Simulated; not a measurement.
# In3Sb: further runs on a relaxed guess, part 2 of 2

This session takes a relaxed cell of In3Sb and sets out to compute bands, density of states and charges, tighten the relaxation and compute its phonons.

DFT PBE, scalar-relativistic, plane waves, PAW.

**3. Tight relaxation for the response runs, on the response runs' mesh and smearing**

input.yaml

```yaml
crystal:
  lattice:
    - [-2.4780248497, 2.4762801298, 4.5851320577]
    - [2.4780248497, -2.4762801298, 4.5851320577]
    - [2.4780248497, 2.4762801298, -4.5851320577]
  atoms:
    - { symbol: In, position: [0.7500177033, 0.2500177033, 0.5] }
    - { symbol: In, position: [0.2499822967, 0.7499822967, 0.5] }
    - { symbol: In, position: [0.0, 0.0, 0.0] }
    - { symbol: Sb, position: [0.5, 0.5, 0.0] }
basis:
  ecutwfc: 420
kpoints:
  mp_grid: { grid: [14, 14, 14] }
hamiltonian:
  xc: pbe
scf:
  occupations: { method: fermi_dirac, width: 0.15 }
output:
  forces: true
  stress: true
  eigenvalues: true
relax:
  adjacent_minimum: "off"
  f_tol: 0.001
  max_steps: 60
  cell: { stress_tol: 0.01 }
```

On the command line:

```bash
> dft run input.yaml --threads 1 --pin off --max-ram 2560MiB --backend cpu --events-out ev --progress --plain --runs-dir out
```

The program printed:

```text
Warning: RAYON_NUM_THREADS=1 ignored (pool sized by the plan → 1); use --threads N
band count auto-derived: 34 (N_el = 54.0; filled up to band 27; 33 by the electrons, moments and atoms)
[... 9 set-up lines as earlier in the session ...]
Crystal: 4 atoms, lattice volume = 112.543 Å³
Basis set: ecut = 420 eV, 2219 PW (Γ), exchange–correlation on 80×80×80 points (8 copies of the dense FFT grid, shifted against one another)
Bands: 34, of which v1, the nominal top of the filled ones, is band 27 counted from 1 (26 counted from 0)
[... 2 set-up lines as earlier in the session ...]
k-points: 428 of 2744
[... 8 set-up lines as earlier in the session ...]
SCF iter   1: F=—  HF=-23278.001627 eV  |F-HF|=—  |Δ(HF+E_count)|=         —  Δρ=1.13e-3  dr2=1.28e-3  ethr=1.77e-3  ⟨swp⟩=6.7  Hψ=60865  notcnv=0  defer=7
preconditioner: auto → Kerker (q_TF=auto, 2.414 Å⁻¹)  [metal: Δε(μ)=0.004 eV  Ē_g=14.224 eV  σ=0.150 eV  W_gap=0.01  n_scr=22 (ndim 8)  ℏωp=23.2 eV  f_vac=0.000  D(μ)=1.82/eV (n_scr^D=10)]
SCF iter   2: F=—  HF=-23277.997905 eV  |F-HF|=—  |Δ(HF+E_count)|=   3.72e-3  Δρ=6.18e-4  dr2=6.71e-4  ethr=2.37e-6  ⟨swp⟩=2.0  Hψ=29616  notcnv=0
SCF iter   3: F=—  HF=-23277.997876 eV  |F-HF|=—  |Δ(HF+E_count)|=   2.91e-5  Δρ=3.52e-4  dr2=2.47e-4  ethr=1.24e-6  ⟨swp⟩=2.0  Hψ=23993  notcnv=0
SCF iter   4: F=—  HF=-23277.997869 eV  |F-HF|=—  |Δ(HF+E_count)|=   7.20e-6  Δρ=1.37e-4  dr2=2.34e-5  ethr=4.57e-7  ⟨swp⟩=2.0  Hψ=17410  notcnv=0
SCF iter   5: F=—  HF=-23277.997862 eV  |F-HF|=—  |Δ(HF+E_count)|=   6.87e-6  Δρ=3.75e-5  dr2=2.12e-6  ethr=4.33e-8  ⟨swp⟩=2.0  Hψ=26089  notcnv=0
SCF iter   6: F=—  HF=-23277.997861 eV  |F-HF|=—  |Δ(HF+E_count)|=   5.65e-7  Δρ=1.04e-5  dr2=1.96e-7  ethr=3.92e-9  ⟨swp⟩=2.0  Hψ=23872  notcnv=0
SCF iter   7: F=-23277.997861 eV  HF=-23277.997861 eV  |F-HF|=2.30e-9  |Δ(HF+E_count)|=   5.11e-8  Δρ=2.33e-6  dr2=9.78e-9  ethr=1.85e-10  ⟨swp⟩=5.6  Hψ=54249  notcnv=0
SCF 1 converged in 7 iterations: F = -23277.997861 eV  dr2 = 9.78e-9
relax step   1: F+E_penalty+E_count = -23277.99786116 eV  Δ(F+E_penalty+E_count) = +0.000e0 eV  max|allowed force component| = 2.127e-4 eV/Å  Δτ_max = 0.0000 Å  P = +0.068 GPa  Ω = 112.543 Å³  (7 SCF iters, dr2 threshold 1.00e-7 eV, accepted)
Crystal: 4 atoms, lattice volume = 112.744 Å³
Initial density: handed on by an earlier stage of this run
Initial wavefunctions: those handed on with the density
iter 1 solved again at ethr=1.40e-8 eV; its pass at ethr=3.10e-3 eV (dr2=7.56e-6 eV) is discarded
SCF iter   1: F=—  HF=-23277.997864 eV  |F-HF|=—  |Δ(HF+E_count)|=         —  Δρ=4.04e-5  dr2=4.47e-6  ethr=1.40e-8  ⟨swp⟩=3.0  Hψ=73949  notcnv=0
preconditioner: auto → Kerker (q_TF=auto, 2.413 Å⁻¹)  [metal: Δε(μ)=0.007 eV  Ē_g=14.224 eV  σ=0.150 eV  W_gap=0.01  n_scr=26 (ndim 8)  ℏωp=23.2 eV  f_vac=0.000  D(μ)=1.82/eV (n_scr^D=10)]
SCF iter   2: F=—  HF=-23277.997863 eV  |F-HF|=—  |Δ(HF+E_count)|=   1.28e-6  Δρ=2.60e-5  dr2=1.69e-6  ethr=8.27e-9  ⟨swp⟩=1.0  Hψ=14553  notcnv=0
SCF iter   3: F=—  HF=-23277.997862 eV  |F-HF|=—  |Δ(HF+E_count)|=   3.55e-7  Δρ=4.74e-6  dr2=3.67e-8  ethr=3.12e-9  ⟨swp⟩=2.0  Hψ=16675  notcnv=0
SCF iter   4: F=-23277.997862 eV  HF=-23277.997862 eV  |F-HF|=1.64e-10  |Δ(HF+E_count)|=   3.81e-9  Δρ=1.87e-6  dr2=5.14e-9  ethr=3.23e-11  ⟨swp⟩=5.9  Hψ=59756  notcnv=0
SCF 2 converged in 4 iterations: F = -23277.997862 eV  dr2 = 5.14e-9
relax step   2: F+E_penalty+E_count = -23277.99786237 eV  Δ(F+E_penalty+E_count) = -1.209e-6 eV  max|allowed force component| = 1.098e-4 eV/Å  Δτ_max = 0.0001 Å  P = +0.003 GPa  Ω = 112.744 Å³  energy of the carried Pulay correction = -4.838e-5 eV  (4 SCF iters, dr2 threshold 1.74e-8 eV, accepted)
Crystal: 4 atoms, lattice volume = 112.763 Å³
Basis set: ecut = 420 eV, 2227 PW (Γ), exchange–correlation on 80×80×80 points (8 copies of the dense FFT grid, shifted against one another)
iter 1 solved again at ethr=7.51e-10 eV; its pass at ethr=3.10e-3 eV (dr2=4.05e-7 eV) is discarded
SCF iter   1: F=—  HF=-23277.997862 eV  |F-HF|=—  |Δ(HF+E_count)|=         —  Δρ=8.02e-6  dr2=1.14e-7  ethr=7.51e-10  ⟨swp⟩=3.0  Hψ=78729  notcnv=0
preconditioner: auto → Kerker (q_TF=auto, 2.413 Å⁻¹)  [metal: Δε(μ)=0.008 eV  Ē_g=14.223 eV  σ=0.150 eV  W_gap=0.01  n_scr=30 (ndim 8)  ℏωp=23.2 eV  f_vac=0.000  D(μ)=1.82/eV (n_scr^D=10)]
SCF iter   2: F=—  HF=-23277.997862 eV  |F-HF|=—  |Δ(HF+E_count)|=   5.72e-7  Δρ=5.28e-6  dr2=4.89e-8  ethr=2.10e-10  ⟨swp⟩=1.0  Hψ=14553  notcnv=0
SCF iter   3: F=—  HF=-23277.997862 eV  |F-HF|=—  |Δ(HF+E_count)|=  9.60e-10  Δρ=7.60e-7  dr2=7.73e-10  ethr=9.06e-11  ⟨swp⟩=2.0  Hψ=16745  notcnv=0
SCF iter   4: F=-23277.997862 eV  HF=-23277.997862 eV  |F-HF|=2.55e-11  |Δ(HF+E_count)|=  2.62e-10  Δρ=3.04e-7  dr2=1.41e-10  ethr=1.30e-12  ⟨swp⟩=4.2  Hψ=49533  notcnv=0
SCF 3 converged in 4 iterations: F = -23277.997862 eV  dr2 = 1.41e-10
relax step   3: F+E_penalty+E_count = -23277.99786175 eV  Δ(F+E_penalty+E_count) = +6.149e-7 eV  max|allowed force component| = 4.756e-5 eV/Å  Δτ_max = 0.0000 Å  P = -0.003 GPa  Ω = 112.763 Å³  energy of the carried Pulay correction = -5.314e-5 eV  (4 SCF iters, dr2 threshold 7.04e-10 eV, accepted)
Crystal: 4 atoms, lattice volume = 112.784 Å³
iter 1 solved again at ethr=8.27e-9 eV; its pass at ethr=3.10e-3 eV (dr2=4.47e-6 eV) is discarded
SCF iter   1: F=—  HF=-23277.997866 eV  |F-HF|=—  |Δ(HF+E_count)|=         —  Δρ=2.24e-5  dr2=5.86e-7  ethr=8.27e-9  ⟨swp⟩=3.0  Hψ=78832  notcnv=0
preconditioner: auto → Kerker (q_TF=auto, 2.413 Å⁻¹)  [metal: Δε(μ)=0.009 eV  Ē_g=14.223 eV  σ=0.150 eV  W_gap=0.01  n_scr=30 (ndim 8)  ℏωp=23.2 eV  f_vac=0.000  D(μ)=1.82/eV (n_scr^D=10)]
SCF iter   2: F=—  HF=-23277.997865 eV  |F-HF|=—  |Δ(HF+E_count)|=   5.16e-7  Δρ=1.46e-5  dr2=2.58e-7  ethr=1.09e-9  ⟨swp⟩=1.0  Hψ=14561  notcnv=0
SCF iter   3: F=—  HF=-23277.997865 eV  |F-HF|=—  |Δ(HF+E_count)|=   3.99e-8  Δρ=1.95e-6  dr2=4.05e-9  ethr=4.78e-10  ⟨swp⟩=2.0  Hψ=17042  notcnv=0
SCF iter   4: F=—  HF=-23277.997865 eV  |F-HF|=—  |Δ(HF+E_count)|=   1.22e-9  Δρ=6.87e-7  dr2=6.85e-10  ethr=7.50e-12  ⟨swp⟩=2.4  Hψ=24573  notcnv=0
SCF iter   5: F=-23277.997865 eV  HF=-23277.997865 eV  |F-HF|=7.28e-12  |Δ(HF+E_count)|=  3.27e-11  Δρ=1.52e-7  dr2=3.67e-11  ethr=1.00e-12  ⟨swp⟩=4.4  Hψ=49664  notcnv=0
SCF 4 converged in 5 iterations: F = -23277.997865 eV  dr2 = 3.67e-11
relax step   4: F+E_penalty+E_count = -23277.99786512 eV  Δ(F+E_penalty+E_count) = -3.370e-6 eV  max|allowed force component| = 9.985e-5 eV/Å  Δτ_max = 0.0001 Å  P = -0.009 GPa  Ω = 112.784 Å³  energy of the carried Pulay correction = -5.809e-5 eV  (5 SCF iters, dr2 threshold 3.22e-10 eV, accepted)
Crystal: 4 atoms, lattice volume = 112.757 Å³
iter 1 solved again at ethr=9.01e-10 eV; its pass at ethr=3.10e-3 eV (dr2=4.87e-7 eV) is discarded
SCF iter   1: F=—  HF=-23277.997874 eV  |F-HF|=—  |Δ(HF+E_count)|=         —  Δρ=7.13e-6  dr2=7.42e-8  ethr=9.01e-10  ⟨swp⟩=3.0  Hψ=78955  notcnv=0
SCF iter   2: F=—  HF=-23277.997873 eV  |F-HF|=—  |Δ(HF+E_count)|=   5.48e-7  Δρ=4.61e-6  dr2=3.16e-8  ethr=1.37e-10  ⟨swp⟩=1.0  Hψ=14569  notcnv=0
SCF iter   3: F=—  HF=-23277.997873 eV  |F-HF|=—  |Δ(HF+E_count)|=  8.66e-10  Δρ=7.73e-7  dr2=9.79e-10  ethr=5.84e-11  ⟨swp⟩=2.0  Hψ=16555  notcnv=0
SCF iter   4: F=-23277.997873 eV  HF=-23277.997873 eV  |F-HF|=3.64e-11  |Δ(HF+E_count)|=  1.53e-10  Δρ=2.74e-7  dr2=1.54e-10  ethr=1.00e-12  ⟨swp⟩=4.8  Hψ=50302  notcnv=0
SCF 5 converged in 4 iterations: F = -23277.997873 eV  dr2 = 1.54e-10
relax step   5: F+E_penalty+E_count = -23277.99787302 eV  Δ(F+E_penalty+E_count) = -7.895e-6 eV  max|allowed force component| = 9.930e-7 eV/Å  Δτ_max = 0.0001 Å  P = -0.000 GPa  Ω = 112.757 Å³  energy of the carried Pulay correction = -5.177e-5 eV  (4 SCF iters, dr2 threshold 3.24e-10 eV, accepted)
Initial wavefunctions: pseudopotential atomic-orbital guess (no wavefunctions were taken with the density)
iter 1 solved again at ethr=3.06e-7 eV; its pass at ethr=3.10e-3 eV (dr2=1.65e-4 eV) is discarded
SCF iter   1: F=—  HF=-23277.997925 eV  |F-HF|=—  |Δ(HF+E_count)|=         —  Δρ=5.38e-6  dr2=6.97e-9  ethr=3.06e-7  ⟨swp⟩=3.0  Hψ=100580  notcnv=0
eigensolver tolerance schedule: the retry pair's looser diagonalisation over-reported the residual by 23738.34 of it (diagonalisation noise at an unbounded share of the residual, at the tolerance the schedule requests for it); recorded, not acted on — ethr = c·dr2/N_el stays at c = 1.0e-1
SCF iter   2: F=—  HF=-23277.997925 eV  |F-HF|=—  |Δ(HF+E_count)|=   2.26e-7  Δρ=2.34e-6  dr2=1.29e-9  ethr=1.29e-11  ⟨swp⟩=3.2  Hψ=38481  notcnv=0
SCF iter   3: F=—  HF=-23277.997925 eV  |F-HF|=—  |Δ(HF+E_count)|=   5.23e-9  Δρ=1.21e-6  dr2=3.76e-10  ethr=2.39e-12  ⟨swp⟩=2.0  Hψ=26162  notcnv=0
SCF iter   4: F=—  HF=-23277.997925 eV  |F-HF|=—  |Δ(HF+E_count)|=   1.63e-9  Δρ=7.19e-8  dr2=7.79e-12  ethr=1.00e-12  ⟨swp⟩=2.6  Hψ=23256  notcnv=0
SCF iter   5: F=—  HF=-23277.997925 eV  |F-HF|=—  |Δ(HF+E_count)|=  1.46e-11  Δρ=3.48e-8  dr2=2.17e-12  ethr=1.00e-12  ⟨swp⟩=6.0  Hψ=62002  notcnv=0
SCF iter   6: F=-23277.997925 eV  HF=-23277.997925 eV  |F-HF|=0.00e0  |Δ(HF+E_count)|=  7.28e-12  Δρ=8.93e-9  dr2=2.01e-13  ethr=1.00e-12  ⟨swp⟩=5.0  Hψ=50565  notcnv=0
SCF 6 converged in 6 iterations: F = -23277.997925 eV  dr2 = 2.01e-13
relax step   6: F+E_penalty+E_count = -23277.99792526 eV  Δ(F+E_penalty+E_count) = -5.224e-5 eV  max|allowed force component| = 8.436e-7 eV/Å  Δτ_max = 0.0000 Å  P = -0.000 GPa  Ω = 112.757 Å³  stress off target by 1.01e-3 GPa  SCF on the basis re-selected at this cell (its energy is not comparable with the rows above)  (6 SCF iters)
basis re-selected at this cell: Δ(F+E_penalty+E_count) = -5.224e-5 eV, ΔP = -0.000 GPa vs the last step (what re-selecting the basis moved, of the pressure what is left beyond the Pulay correction that the steps carried, after the strain that the cell walked since its last selection, with what the two solves' SCF thresholds leave and, on support functions, any second-order correction that the steps lacked; it is no measure of the basis error at this ecutwfc). This SCF's stress stands 1.01e-3 GPa from its target on what of the cell is left free (relax.cell.stress_tol is 1.00e-2 GPa) and its largest allowed force component is 8.44e-7 eV/Å (relax.f_tol is 1.00e-3 eV/Å): within both
SCF converged after 6 iterations
Free energy (F): -23277.997925 eV
Harris-Foulkes:  -23277.997925 eV  (|F-HF|=0.00e0)
Internal energy: -23277.859775 eV  (E = F + TS)
E sigma→0 (E₀):  -23277.928850 eV
Entropy (-TS):   -0.138150 eV (-34.538 meV/atom)
Fermi energy:    9.664764 eV
--- Per-component energies (eV) ---
  E_band       = -261.436221
  E_kinetic    = 927.817107
  E_local      = -4851.299659  (includes V_loc(G=0)·N_el)
  E_nonlocal   = 1459.660540
  E_hartree    = 1992.523527
  E_xc         = -785.875922
  E_vxc        = -395.184729  (∫ρ·V_xc dr)
  E_paw        = -17029.488013  (= ΣΔE_a)
  E_vpaw       = -1387.476600  (= ΣTr[D̂ρ^β])
  E_aug_tail   = 0.000075  (compensation charges beyond the density's cutoff)
  E_ewald      = -4991.197431
  E_smearing   = -0.138150  (= −TS)
  E_closure    = 0.000000  (closes the sum)
  Σ components = -23277.997925   (vs F -23277.997925, Δ=0.00e0)
--- Forces (eV/Å), atoms counted from 1 ---
  atom   1  In     0.00000000     0.00000000     0.00000084
  atom   2  In    -0.00000000    -0.00000000    -0.00000084
  atom   3  In     0.00000000    -0.00000000    -0.00000000
  atom   4  Sb     0.00000000    -0.00000000     0.00000000
  max |Σ_I F_I| component: 2.12e-22 eV/Å
--- Stress (GPa, compression-positive) ---
       -0.001006       0.000000       0.000000
        0.000000      -0.000800      -0.000000
        0.000000      -0.000000       0.000503
  P = ⅓ Tr σ = -0.0004 GPa (-0.004 kbar)
--- Band table (eV; the first three rows and the last of 428) ---
  k-point 0: bands = ["-19.3165", "-19.3150", "-19.3150", "-19.3076", "-19.3069", "-5.0096", "-4.9605", "-4.9362", "-4.9362", "-4.9155", "-4.8794", "-4.8687", "-4.8687", "-4.8077", "-4.7579", "-4.7399", "-4.7209", "-4.6910", "-4.6909", "-4.6581", "-0.8425", "4.3750", "7.1299", "7.5813", "7.9120", "8.0127", "8.0128", "9.3956", "9.3958", "9.9710", "10.4255", "12.2108", "12.2109", "15.2459"]
  k-point 1: bands = ["-19.3165", "-19.3150", "-19.3150", "-19.3076", "-19.3069", "-5.0031", "-4.9561", "-4.9452", "-4.9344", "-4.9009", "-4.8937", "-4.8733", "-4.8491", "-4.8051", "-4.7583", "-4.7429", "-4.7243", "-4.6964", "-4.6962", "-4.6630", "-0.7895", "4.2693", "7.1635", "7.2541", "7.7154", "7.7671", "8.4269", "8.8329", "9.8666", "10.6800", "10.7333", "11.5935", "12.3293", "15.4673"]
  k-point 2: bands = ["-19.3164", "-19.3150", "-19.3150", "-19.3074", "-19.3069", "-4.9880", "-4.9546", "-4.9413", "-4.9293", "-4.9068", "-4.8849", "-4.8762", "-4.8216", "-4.7990", "-4.7596", "-4.7541", "-4.7330", "-4.7134", "-4.7109", "-4.6714", "-0.6326", "4.0177", "6.6893", "7.1806", "7.2630", "7.6115", "8.3153", "8.9228", "10.7303", "10.8581", "11.3858", "11.7142", "12.7196", "15.6521"]
  k-point 427: bands = ["-19.3165", "-19.3149", "-19.3149", "-19.3077", "-19.3069", "-5.0252", "-5.0252", "-5.0049", "-4.9764", "-4.9304", "-4.8598", "-4.8407", "-4.7855", "-4.7855", "-4.7587", "-4.7444", "-4.6872", "-4.6674", "-4.6674", "-4.6582", "0.0695", "2.2580", "5.2390", "6.5728", "6.5730", "6.8778", "11.2629", "12.4198", "12.4199", "13.6137", "14.2543", "14.4412", "14.4412", "14.7953"]
--- Relaxed structure (5 steps of the walk, 5 accepted, 1 SCFs on fresh bases) ---
  F+E_penalty+E_count = -23277.99792526 eV   max|allowed force component| = 8.436e-7 eV/Å   (the final SCF, on the basis selected at the relaxed cell)
  cell:  # Å, volume = 112.7571 Å³
    - [-2.4762566469778364, 2.476200150050834, 4.597295665960351]
    - [2.4762566469778364, -2.476200150050834, 4.597295665960351]
    - [2.4762566469778364, 2.476200150050834, -4.597295665960351]
  atoms:
    - { symbol: In, position: [0.7500000616641991, 0.25000006166419897, 0.5000000000000001] }
    - { symbol: In, position: [0.24999993833580111, 0.7499999383358013, 0.5000000000000001] }
    - { symbol: In, position: [1.8473468955639757e-22, 1.8473468955639757e-22, 0.0] }
    - { symbol: Sb, position: [0.5, 0.5, 0.0] }
```

It took 8.6 min on 1 thread of Arm Neoverse V1, shared host; peak memory 1.3 GiB.

Step by step:

| step | energy from step 1 (eV/cell) | largest force component (eV/Å) | pressure (GPa) | volume (Å³) |
| --- | --- | --- | --- | --- |
| 1 | 0.0000 | 0.0002 | 0.07 | 112.54 |
| 2 | 0.0000 | 0.0001 | 0.00 | 112.74 |
| 3 | 0.0000 | 0.0000 | 0.00 | 112.76 |
| 4 | 0.0000 | 0.0001 | -0.01 | 112.78 |
| 5 | 0.0000 | 0.0000 | 0.00 | 112.76 |
| 6 | -0.0001 | 0.0000 | 0.00 | 112.76 |

Step 1 is the start. Step 6 repeats the geometry before it on a plane-wave basis chosen anew for that cell, so its energy need not be comparable with the rows above.

Lengths and angles in the start's conventional setting:

|  | before | after | change |
| --- | --- | --- | --- |
| a (Å) | 4.956 | 4.953 | -0.1 % |
| b (Å) | 4.953 | 4.952 | 0.0 % |
| c (Å) | 9.170 | 9.195 | +0.3 % |
| volume (Å³/atom) | 28.14 | 28.19 | +0.2 % |
| shortest distance (Å) | 3.374 | 3.379 | +0.1 % |
| space group (0.01 Å) | I4/mmm | I4/mmm | same |

**4. Phonons at the zone centre**

input.yaml

```yaml
crystal:
  lattice:
    - [-2.476256647, 2.4762001501, 4.597295666]
    - [2.476256647, -2.4762001501, 4.597295666]
    - [2.476256647, 2.4762001501, -4.597295666]
  atoms:
    - { symbol: In, position: [0.7500000617, 0.2500000617, 0.5] }
    - { symbol: In, position: [0.2499999383, 0.7499999383, 0.5] }
    - { symbol: In, position: [0.0, 0.0, 0.0] }
    - { symbol: Sb, position: [0.5, 0.5, 0.0] }
basis:
  ecutwfc: 420
kpoints:
  mp_grid: { grid: [14, 14, 14] }
hamiltonian:
  xc: pbe
scf:
  occupations: { method: fermi_dirac, width: 0.15 }
output:
  eigenvalues: true
phonons:
  method: dfpt
  eigenvectors: true
```

On the command line:

```bash
> dft run input.yaml --threads 1 --pin off --max-ram 2560MiB --backend cpu --events-out ev --progress --plain --runs-dir out
```

The program printed:

```text
Warning: 8 symmetry operations that the atoms keep within the bar at which the run's group was sought (crystal.symmetry.tolerance 1.0e-5, or twice it) were not taken beside the 8 unitary ones that the detection took (of a slab, those that keep its plane). If the more symmetric cell is meant, write the vectors of crystal.lattice to more decimals, or, with the positions in fractional coordinates, give it by lengths and angles (which lays the cell in the standard orientation, to which the deck's other Cartesian keys then refer), with the lengths that are meant to be equal typed equal, the angles likewise, and each angle that the symmetry fixes typed at its exact value (of a frozen-density pass: in the run whose state it reads). The detection then takes those 8 too, where the atoms keep them as a group. The lattice (crystal.lattice as typed, or as saved on a frozen-density pass laid at its state's geometry) misses each of them by more than the tolerance, the farthest off changing a squared length by the fraction 4.6e-5. The run does not impose them: its cell is that one, or, where this deck is also told that its lattice was moved onto its group, that cell laid onto the operations that were taken. If the cell is strained on purpose, what lies past the tolerance is rightly left out.
Warning: RAYON_NUM_THREADS=1 ignored (pool sized by the plan → 1); use --threads N
band count auto-derived: 34 (N_el = 54.0; filled up to band 27; 33 by the electrons, moments and atoms)
zone centre: on kpoints.mp_grid the ground state, and the responses unless they are solved on pairs of k-points, stand on 428 of the mesh's 2744 k-points, reduced under 4 symmetry operations, with k and −k counted as one. Each operation leaves every solved displacement unchanged or reverses it
[... 9 set-up lines as earlier in the session ...]
Crystal: 4 atoms, lattice volume = 112.757 Å³
Basis set: ecut = 420 eV, 2219 PW (Γ), exchange–correlation on 80×80×80 points (8 copies of the dense FFT grid, shifted against one another)
Bands: 34, of which v1, the nominal top of the filled ones, is band 27 counted from 1 (26 counted from 0)
[... 1 set-up line as earlier in the session ...]
k-points: 428 of 2744 (irreducible under 4 space group operations, time reversal used)
[... 8 set-up lines as earlier in the session ...]
SCF iter   1: F=—  HF=-23278.001705 eV  |F-HF|=—  |Δ(HF+E_count)|=         —  Δρ=1.13e-3  dr2=1.30e-3  ethr=1.77e-3  ⟨swp⟩=6.7  Hψ=60818  notcnv=0  defer=7
preconditioner: auto → Kerker (q_TF=auto, 2.413 Å⁻¹)  [metal: Δε(μ)=0.002 eV  Ē_g=14.218 eV  σ=0.150 eV  W_gap=0.00  n_scr=30 (ndim 8)  ℏωp=23.2 eV  f_vac=0.000  D(μ)=1.82/eV (n_scr^D=10)]
SCF iter   2: F=—  HF=-23277.997970 eV  |F-HF|=—  |Δ(HF+E_count)|=   3.73e-3  Δρ=6.19e-4  dr2=6.81e-4  ethr=2.41e-6  ⟨swp⟩=2.0  Hψ=29623  notcnv=0
SCF iter   3: F=—  HF=-23277.997941 eV  |F-HF|=—  |Δ(HF+E_count)|=   2.89e-5  Δρ=3.53e-4  dr2=2.52e-4  ethr=1.26e-6  ⟨swp⟩=2.0  Hψ=23991  notcnv=0
SCF iter   4: F=—  HF=-23277.997933 eV  |F-HF|=—  |Δ(HF+E_count)|=   8.19e-6  Δρ=1.37e-4  dr2=2.36e-5  ethr=4.67e-7  ⟨swp⟩=2.0  Hψ=17490  notcnv=0
SCF iter   5: F=—  HF=-23277.997926 eV  |F-HF|=—  |Δ(HF+E_count)|=   7.28e-6  Δρ=3.79e-5  dr2=2.18e-6  ethr=4.37e-8  ⟨swp⟩=2.0  Hψ=26087  notcnv=0
SCF iter   6: F=—  HF=-23277.997925 eV  |F-HF|=—  |Δ(HF+E_count)|=   6.08e-7  Δρ=1.06e-5  dr2=2.01e-7  ethr=4.03e-9  ⟨swp⟩=2.0  Hψ=23882  notcnv=0
SCF iter   7: F=—  HF=-23277.997925 eV  |F-HF|=—  |Δ(HF+E_count)|=   5.26e-8  Δρ=2.34e-6  dr2=1.01e-8  ethr=3.72e-10  ⟨swp⟩=2.0  Hψ=26190  notcnv=0
SCF iter   8: F=—  HF=-23277.997925 eV  |F-HF|=—  |Δ(HF+E_count)|=  5.49e-10  Δρ=7.16e-7  dr2=5.63e-10  ethr=1.88e-11  ⟨swp⟩=2.3  Hψ=21617  notcnv=0
SCF iter   9: F=—  HF=-23277.997925 eV  |F-HF|=—  |Δ(HF+E_count)|=  2.91e-11  Δρ=1.72e-7  dr2=3.17e-11  ethr=1.04e-12  ⟨swp⟩=3.0  Hψ=25130  notcnv=0
SCF iter  10: F=-23277.997925 eV  HF=-23277.997925 eV  |F-HF|=7.28e-12  |Δ(HF+E_count)|=  3.64e-12  Δρ=3.53e-8  dr2=1.74e-12  ethr=1.00e-12  ⟨swp⟩=6.0  Hψ=62830  notcnv=0
the search or the solves at the SCF's close seem to have found levels that the self-consistency loop had missed (the run counts 1). By its estimate they hold under 1e-12 electrons; where the run keeps them, the occupations were computed again with them
SCF 1 converged in 10 iterations: F = -23277.997925 eV  dr2 = 1.74e-12
DFPT response loops at Γ: preconditioner auto → Kerker (q_TF=auto, 2.413 Å⁻¹) (partly filled bands, converged f_vac=0.000); β = 1.00, the filter's whole step (`scf.mixing.beta` (0.50) is not read by the response loops under this deck's `scf.mixing.preconditioner`; to damp them name `kerker` or `kerker_dos`, under which they read `scf.mixing.beta`, and type it under 1.00, their step now; both keys bind the ground state too); Broyden in place of MSR1
the response loops of the zone centre start from zero, take more passes and end by a threshold: the memory limit or budget leaves too little room for the subspace of the ground state's own states beside the solves, or none could be made (phonons.method)
```

Wall time 32 min (1 thread of Arm Neoverse V1, shared host).

The run hit its time limit, so its numbers aren't used.

**5. Outcome**

This closing draws on all 2 parts.

| quantity | value |
| --- | --- |
| gap | none (metal) |
| states at the Fermi level | 1.99 per eV per cell |
| Bader charges | In +0.12 to +0.14, Sb -0.40 e |

**Reading.** Bands cross the Fermi level: a metal at this level of theory. Of the projected weight within 0.25 eV of the Fermi level, the largest part is In 5p (48 %) and Sb 5p (27 %). Bader charges go up to 0.4 e. These runs have no spin-orbit coupling; with Sb it would split and shift bands.
